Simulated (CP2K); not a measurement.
**CH7GaOSi (SMILES OC[SiH2][GaH2]) at GFN1-xTB**

What is the energy difference between two shapes of CH7GaOSi at GFN1-xTB? 

The calculation is run with CP2K 2026.2.

1 further run of the same task is left out (it didn't finish).

## (1) The system as given

CH7GaOSi: 11 atoms, total charge 0, spin state singlet. SMILES: `OC[SiH2][GaH2]`. The shape comes from GFN2-xTB, which is rough for such elements, and wasn't checked as a minimum. This is one conformer, not always the lowest.

Bond lengths: O1–C2 1.449 Å, C2–Si3 1.951 Å, O1–Ga4 2.180 Å, Si3–Ga4 2.404 Å, O1–H5 0.966 Å, C2–H6 1.092 Å, C2–H7 1.091 Å, Si3–H8 1.477 Å, Si3–H9 1.477 Å, Ga4–H10 1.585 Å, Ga4–H11 1.585 Å. Some angles: O1–C2–Si3 102.1°, C2–O1–Ga4 104.2°, C2–Si3–Ga4 82.8°, O1–Ga4–Si3 70.9°, O1–C2–H6 109.2°, O1–C2–H7 109.2°, Si3–C2–H6 113.7°, Si3–C2–H7 113.8°, C2–O1–H5 111.4°, Ga4–O1–H5 144.4°.

## (2) Energy and forces at GFN1-xTB

molecule.xyz reads:

```xyz
11

O     -0.267760     0.710600    -0.992980
C     -0.479530     0.990920     0.413090
Si     0.207150    -0.626510     1.261590
Ga     0.644430    -1.269190    -1.012920
H     -0.567440     1.442480    -1.547360
H      0.066910     1.895630     0.685670
H     -1.542830     1.163070     0.589070
H     -0.914050    -1.103990     2.096840
H      1.210060    -0.133910     2.228160
H      2.000940    -0.990880    -1.784660
H     -0.357870    -2.078230    -1.936500
```

run.py reads:

```python
import numpy as np
from ase.io import read
from ase.calculators.cp2k import CP2K

atoms = read("molecule.xyz")
atoms.set_cell([15.5, 16.0, 16.2])
atoms.center()
cp2k_input = """
&FORCE_EVAL
  METHOD Quickstep
  &DFT
    CHARGE 0
    MULTIPLICITY 1
    &QS
      METHOD XTB
      EPS_DEFAULT 1.0E-10
      &XTB
        GFN_TYPE 1
        CHECK_ATOMIC_CHARGES F
      &END XTB
    &END QS
    &POISSON
      PERIODIC NONE
      POISSON_SOLVER ANALYTIC
    &END POISSON
    ! SCF settings
    &SCF
      SCF_GUESS ATOMIC
      EPS_SCF 1.0E-07
      MAX_SCF 30
      &OT ON
        MINIMIZER DIIS
        PRECONDITIONER FULL_ALL
      &END OT
      &OUTER_SCF
        EPS_SCF 1.0E-07
        MAX_SCF 5
      &END OUTER_SCF
    &END SCF
    &PRINT
      &MOMENTS
        PERIODIC F
        REFERENCE COM
        MAX_MOMENT 1
      &END MOMENTS
      &MO_CUBES
        NLUMO 5
        NHOMO -1
        WRITE_CUBE F
      &END MO_CUBES
      &HIRSHFELD OFF
      &END HIRSHFELD
    &END PRINT
  &END DFT
  ! atoms, cell and kinds
  &SUBSYS
  &END SUBSYS
&END FORCE_EVAL
"""
calculator = CP2K(command="cp2k.psmp -s", label="job", inp=cp2k_input, basis_set=None, basis_set_file=None, potential_file=None, pseudo_potential=None, xc=None, cutoff=None, max_scf=None, charge=None, uks=False,
            force_eval_method=None, print_level="LOW", poisson_solver=None, stress_tensor=False)
atoms.calc = calculator
e = atoms.get_potential_energy()
f = atoms.get_forces()
print(f"energy = {e:.6f} eV")
print("forces (eV/angstrom):")
for s, v in zip(atoms.get_chemical_symbols(), f):
    print(f"{s:2s} {v[0]:10.5f} {v[1]:10.5f} {v[2]:10.5f}")
```

The run is started by

```console
$ OMP_NUM_THREADS=1 python run.py
```

The log of the run:

```text
energy = -374.080883 eV
forces (eV/angstrom):
O     0.00523    0.03678   -0.37621
C     0.02018   -0.12350    0.62302
Si    0.09173   -0.15090   -0.38877
Ga    0.24794   -0.48387   -0.35909
H     0.03426   -0.08278    0.06075
H    -0.03561    0.44349   -0.04397
H    -0.30756    0.31971   -0.05856
H     0.19601    0.03920    0.14640
H    -0.17267   -0.12750    0.12450
H    -0.07467    0.04802    0.13377
H    -0.00484    0.08136    0.13815
```

job.out:

```text
CP2K| version string:                                       CP2K version 2026.2
 CP2K| Input file name                                                   job.inp

 GLOBAL| Basis set file name                                           BASIS_SET
 GLOBAL| Potential file name                                           POTENTIAL
 GLOBAL| Coordinate file name                                      __STD_INPUT__
 GLOBAL| Method name                                                        CP2K
 GLOBAL| Project name                                                        job
 GLOBAL| Run type                                                   ENERGY_FORCE
 GLOBAL| FFT library                                                       FFTW3
 GLOBAL| Diagonalization library                                       ScaLAPACK
 GLOBAL| Global print level                                                  LOW
 GLOBAL| Total number of message passing processes                             1
 GLOBAL| Number of threads for this process                                    1
 GLOBAL| CPU model name                                                  UNKNOWN

 GENERATE|  Preliminary Number of Bonds generated:                             0
 GENERATE|  Achieved consistency in connectivity generation.

[... 3 lines left out ...]
 *** WARNING in qs_kind_types.F:2330 :: Information provided in the input ***
[... 5 lines left out ...]
 *** WARNING in qs_kind_types.F:2330 :: Information provided in the input ***
[... 59 lines left out ...]
  Step     Update method      Time    Convergence         Total energy    Change
[... 9 lines left out ...]
  Core Hamiltonian energy:                                    -13.88010668755781
[... 1 line left out ...]
  Electronic energy:                                            0.03752706845191
[... 1 line left out ...]
  Dispersion energy:                                           -0.00348991858947
[... 4 lines left out ...]
  outer SCF iter =    1 RMS gradient =   0.77E-07 energy =        -13.7472200991
[... 2 lines left out ...]
 TB_DIPOLE| Dipole type                                             non-periodic
[... 1 line left out ...]
 TB_DIPOLE| Moment [a.u.]          -0.37058793       0.78050795       0.20234308
[... 1 line left out ...]
 TB_DIPOLE| Derivative [a.u.]       0.00000000       0.00000000       0.00000000
[... 34 lines left out ...]
 -------------------------------------------------------------------------------
```

Run time: 1.6 s. Hardware: 1 thread of Arm Neoverse N1, shared host; peak memory 0.15 GiB.

## (3) The distorted shape

molecule.xyz reads:

```xyz
11

O     -0.227788     0.639622    -0.961810
C     -0.702518     0.964490     0.464618
Si     0.305831    -0.706655     1.306371
Ga     0.707998    -1.315183    -0.963642
H     -0.494423     1.479733    -1.420426
H     -0.000242     1.891883     0.711244
H     -1.591656     1.193858     0.340503
H     -0.854580    -1.111865     1.949894
H      1.171217    -0.152656     2.181065
H      1.810940    -0.959313    -1.758692
H     -0.322325    -2.020517    -1.898188
```

calc.py reads:

```python
import numpy as np
from ase.io import read
from ase.calculators.cp2k import CP2K

atoms = read("molecule.xyz")
atoms.set_cell([15.4, 15.9, 16.1])
atoms.center()
cp2k_input = """
&FORCE_EVAL
   METHOD QS
   &DFT
      &QS
         METHOD XTB
         EPS_DEFAULT 1.0E-10
         &XTB
            GFN_TYPE 1
            CHECK_ATOMIC_CHARGES F
         &END XTB
      &END QS
      &POISSON
         PERIODIC NONE
         POISSON_SOLVER ANALYTIC
      &END POISSON
      ! SCF settings
      &SCF
         SCF_GUESS ATOMIC
         EPS_SCF 1.0E-07
         MAX_SCF 30
         &OT
            MINIMIZER DIIS
            PRECONDITIONER FULL_ALL
         &END OT
         &OUTER_SCF
            EPS_SCF 1.0E-07
            MAX_SCF 5
         &END OUTER_SCF
      &END SCF
      &PRINT
         &MOMENTS
            PERIODIC F
            REFERENCE COM
            MAX_MOMENT 1
         &END MOMENTS
         &MO_CUBES
            NLUMO 5
            NHOMO -1
            WRITE_CUBE F
         &END MO_CUBES
         &HIRSHFELD OFF
         &END HIRSHFELD
      &END PRINT
   &END DFT
   ! atoms, cell and kinds
   &SUBSYS
   &END SUBSYS
&END FORCE_EVAL
"""
cp2k = CP2K(command="cp2k.psmp -s", label="run", inp=cp2k_input, basis_set=None, basis_set_file=None, potential_file=None, pseudo_potential=None, xc=None, cutoff=None, max_scf=None, charge=None, uks=False,
            force_eval_method=None, print_level="LOW", poisson_solver=None, stress_tensor=False)
atoms.calc = cp2k
print("E / eV:", round(atoms.get_potential_energy(), 6))
forces = atoms.get_forces()
print(np.array2string(forces, precision=5, suppress_small=True))
print("largest force / (eV/A): %.4f" % np.linalg.norm(forces, axis=1).max())
```

The run is started by

```console
$ OMP_NUM_THREADS=1 python calc.py
```

The log of the run:

```text
E / eV: -372.389577
[[-0.9705   1.73488  0.38017]
 [11.69661 -2.03681  0.58495]
 [-1.70067  0.54213 -3.32113]
 [-2.34949 -0.7976   1.15273]
 [ 0.56842 -1.31216  0.04857]
 [-1.63498 -1.17065 -0.1437 ]
 [-8.68434  2.32295 -0.48651]
 [-1.07544 -0.83732  1.36579]
 [ 1.49267  1.0051   1.94954]
 [ 2.99619  0.84646 -1.71007]
 [-0.33848 -0.29699  0.17967]]
largest force / (eV/A): 11.8870
```

run.out:

```text
CP2K| version string:                                       CP2K version 2026.2
 CP2K| Input file name                                                   run.inp

 GLOBAL| Basis set file name                                           BASIS_SET
 GLOBAL| Potential file name                                           POTENTIAL
 GLOBAL| Coordinate file name                                      __STD_INPUT__
 GLOBAL| Method name                                                        CP2K
 GLOBAL| Project name                                                        run
 GLOBAL| Run type                                                   ENERGY_FORCE
 GLOBAL| FFT library                                                       FFTW3
 GLOBAL| Diagonalization library                                       ScaLAPACK
 GLOBAL| Global print level                                                  LOW
 GLOBAL| Total number of message passing processes                             1
 GLOBAL| Number of threads for this process                                    1
 GLOBAL| CPU model name                                                  UNKNOWN

 GENERATE|  Preliminary Number of Bonds generated:                             0
 GENERATE|  Achieved consistency in connectivity generation.

[... 3 lines left out ...]
 *** WARNING in qs_kind_types.F:2330 :: Information provided in the input ***
[... 5 lines left out ...]
 *** WARNING in qs_kind_types.F:2330 :: Information provided in the input ***
[... 59 lines left out ...]
  Step     Update method      Time    Convergence         Total energy    Change
[... 9 lines left out ...]
  Core Hamiltonian energy:                                    -13.87605281019568
[... 1 line left out ...]
  Electronic energy:                                            0.03948935661900
[... 1 line left out ...]
  Dispersion energy:                                           -0.00353303573104
[... 4 lines left out ...]
  outer SCF iter =    1 RMS gradient =   0.47E-07 energy =        -13.6850657420
[... 2 lines left out ...]
 TB_DIPOLE| Dipole type                                             non-periodic
[... 1 line left out ...]
 TB_DIPOLE| Moment [a.u.]          -0.15960125       0.63242770       0.39647615
[... 1 line left out ...]
 TB_DIPOLE| Derivative [a.u.]       0.00000000       0.00000000       0.00000000
[... 34 lines left out ...]
 -------------------------------------------------------------------------------
```

Wall time 1.7 s (1 thread of Arm Neoverse N1, shared host); peak memory 0.15 GiB.

## (4) What came out

Level: GFN1-xTB.

| quantity | value |
| --- | --- |
| first shape: total energy | -13.74722 Eh |
| first shape: dipole moment (from atomic charges alone) | 2.26 D |
| first shape: HOMO energy | -10.74 eV |
| first shape: dispersion energy | -9.16 kJ/mol |
| distorted shape: total energy | -13.68507 Eh |
| distorted shape: dipole moment (from atomic charges alone) | 1.94 D |
| distorted shape: HOMO energy | -10.86 eV |
| distorted shape: dispersion energy | -9.28 kJ/mol |
| energy change with the atoms displaced | 1.691 eV |

**Reading.** With the atoms displaced the energy rises by 1.69 eV (39 kcal/mol). The first shape isn't relaxed at this level, so the change isn't measured from a minimum. The dipole (first shape) comes from point charges on the atoms alone, without atomic dipoles, so it is partial. The dipole (distorted shape) comes from point charges on the atoms alone, without atomic dipoles, so it is partial.
